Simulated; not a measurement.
# SnSb: the cost of one run

Program: an electronic-structure code. Level of theory: DFT PBEsol, scalar-relativistic, plane waves, PAW. These are calculated values, not measurements.

**1. The system as given**

The structure is cubic, space group F-43m (No. 216). The conventional cell has a = 6.918 Å, b = 6.918 Å, c = 6.918 Å, α = 90.00°, β = 90.00°, γ = 90.00°. Sn (site symmetry -43m) has 4 Sb at 3.00 Å as nearest neighbours. Sb (site symmetry -43m) is surrounded by 4 Sn at 3.00 Å.

Structure file:

```cif
data_structure
_symmetry_space_group_name_H-M 'P 1'
_symmetry_Int_Tables_number 1
_cell_length_a 4.8921
_cell_length_b 4.8921
_cell_length_c 4.8921
_cell_angle_alpha 60.000
_cell_angle_beta 60.000
_cell_angle_gamma 60.000
_cell_volume 82.79
loop_
_atom_site_label
_atom_site_type_symbol
_atom_site_fract_x
_atom_site_fract_y
_atom_site_fract_z
_atom_site_occupancy
Sn1 Sn 0.00000 0.00000 0.00000 1
Sb1 Sb 0.75000 0.75000 0.75000 1
```

The structure comes from the Materials Project (structure only).

**2. A change within the space group**

What differs from the listed cell: strain xx, yy, zz, yz, xz, xy = +0.3, +0.3, +0.3, +0.0, +0.0, +0.0 %.

File input.yaml:

```yaml
crystal:
  lattice:
    - [0.0, 3.4695344935, 3.4695344935]
    - [3.4695344935, 0.0, 3.4695344935]
    - [3.4695344935, 3.4695344935, 0.0]
  atoms:
    - { symbol: Sn, position: [0.0, 0.0, 0.0] }
    - { symbol: Sb, position: [0.75, 0.75, 0.75] }
basis:
  ecutwfc: 420
kpoints:
  mp_grid: { grid: [10, 10, 10] }
hamiltonian:
  xc: pbesol
scf:
  occupations: { method: gaussian, width: 0.1 }
output:
  forces: true
  stress: true
  eigenvalues: true
```

**Question.** How long does this run take on 1 thread of an x86-64 CPU, shared host, and how much memory does it need?

About 3.4 s, with a peak of 0.46 GiB.
